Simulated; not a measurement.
# CaTl2Ga2B: a trial structure relaxed

Aim: relax a trial structure of CaTl2Ga2B and see where it ends.

Computed with an electronic-structure code (DFT PBE, scalar-relativistic, plane waves, PAW, unless a step's input says otherwise).

## (1) Starting point

It takes space group P3m1 (No. 156, trigonal). Conventional cell: a = 3.326 Å, b = 3.326 Å, c = 15.270 Å, α = 90.00°, β = 90.00°, γ = 120.00°. Around Ca (site symmetry 3m) lie 3 Ga at 3.22 Å and 6 Ca at 3.33 Å. Tl (site symmetry 3m) has 3 B at 2.86 Å in its first shell of neighbours. Tl (site symmetry 3m) has 3 Ga at 3.32 Å and 6 Tl at 3.33 Å in its first shell of neighbours. Ga (site symmetry 3m) has 3 B at 2.65 Å in its first shell of neighbours. Ga (site symmetry 3m) has 6 Tl at 3.32 Å and 6 Ga at 3.33 Å in its first shell of neighbours. B (site symmetry 3m) has 3 Ga at 2.65 Å and 3 Tl at 2.86 Å in its first shell of neighbours.

Structure file:

```xyz
6
Lattice="3.3262 0.0000 0.0000 -1.6631 2.8806 0.0000 0.0000 0.0000 15.2696" Properties=species:S:1:pos:R:3 pbc="T T T"
Ca    0.0000    1.9204    6.5340
Tl    0.0000    0.0000    0.0000
Tl    0.0000    0.0000    9.8502
Ga    1.6631    0.9602    3.9506
Ga    1.6631    0.9602   12.5599
B     0.0000    1.9204    2.1212
```

The cell is invented: close-packed layers stacked ABCBAC|A (P3m1, No. 156). The dimensions are guesses.

## (2) The guess as it stands, on a coarse mesh

input.yaml

```yaml
crystal:
  lattice:
    - [3.32619804, 0.0, 0.0]
    - [-1.66309902, 2.880572, 0.0]
    - [0.0, 0.0, 15.26956821]
  atoms:
    - { symbol: Ca, position: [0.33333333, 0.66666667, 0.42790867] }
    - { symbol: Tl, position: [0.0, 0.0, 0.0] }
    - { symbol: Tl, position: [0.0, 0.0, 0.64508746] }
    - { symbol: Ga, position: [0.66666667, 0.33333333, 0.25872157] }
    - { symbol: Ga, position: [0.66666667, 0.33333333, 0.82254373] }
    - { symbol: B, position: [0.33333333, 0.66666667, 0.13891406] }
basis:
  ecutwfc: 420
kpoints:
  mp_grid: { grid: [6, 6, 1] }
hamiltonian:
  xc: pbe
scf:
  occupations: { method: gaussian, width: 0.1 }
  lower_state_search: "off"
output:
  forces: true
  stress: true
  eigenvalues: true
```

Started as:

```console
> dft run input.yaml --threads 1 --pin off --max-ram 2560MiB --backend cpu --events-out ev --progress --plain --runs-dir out
```

What it wrote, shortened:

```text
Warning: RAYON_NUM_THREADS=1 ignored (pool sized by the plan → 1); use --threads N
[...]
Pseudopotentials: kind: paw
Pseudopotential: Ca, paw, valence charge 10, recommended cutoff 420 eV (normal), Ca.paw
Pseudopotential: Tl, paw, valence charge 13, recommended cutoff 420 eV (normal), Tl.paw
Pseudopotential: Ga, paw, valence charge 13, recommended cutoff 420 eV (normal), Ga.paw
Pseudopotential: B, paw, valence charge 3, recommended cutoff 420 eV (normal), B.paw
Functional definition: PBE
[...]
Crystal: 6 atoms, lattice volume = 146.303 Å³
Basis set: ecut = 420 eV, 2871 PW (Γ), exchange–correlation on 48×48×216 points (8 copies of the dense FFT grid, shifted against one another)
[...]
SCF converged after 9 iterations
Free energy (F): -32423.813157 eV
[...]
E sigma→0 (E₀):  -32423.801087 eV
Entropy (-TS):   -0.024139 eV (-4.023 meV/atom)
Fermi energy:    8.264027 eV
[...]
--- Forces (eV/Å), atoms counted from 1 ---
  atom   1  Ca     0.00000000     0.00000000     0.04629253
  atom   2  Tl     0.00000000    -0.00000000     0.49054870
  atom   3  Tl    -0.00000000     0.00000000    -0.22978184
  atom   4  Ga    -0.00000000     0.00000000    -1.03867904
  atom   5  Ga     0.00000000    -0.00000000    -0.08535443
  atom   6  B      0.00000000    -0.00000000     0.81698230
[...]
--- Stress (GPa, compression-positive) ---
        1.380473       0.000000       0.000000
       -0.000000       1.380473       0.000000
        0.000000       0.000000      -7.318111
  P = ⅓ Tr σ = -1.5191 GPa (-15.191 kbar)
--- Band table (eV; the first three rows and the last of 7) ---
[...]
```

Wall time 7.5 s (1 thread of Intel Xeon at 2.50GHz (Skylake/Cascade Lake), shared host); peak memory 0.39 GiB.

Read-out: pressure -1.5 GPa, largest force 1.04 eV/Å, gap on this mesh none (metal). A cheap, loose relaxation comes first.

[end of part 1 of 4]
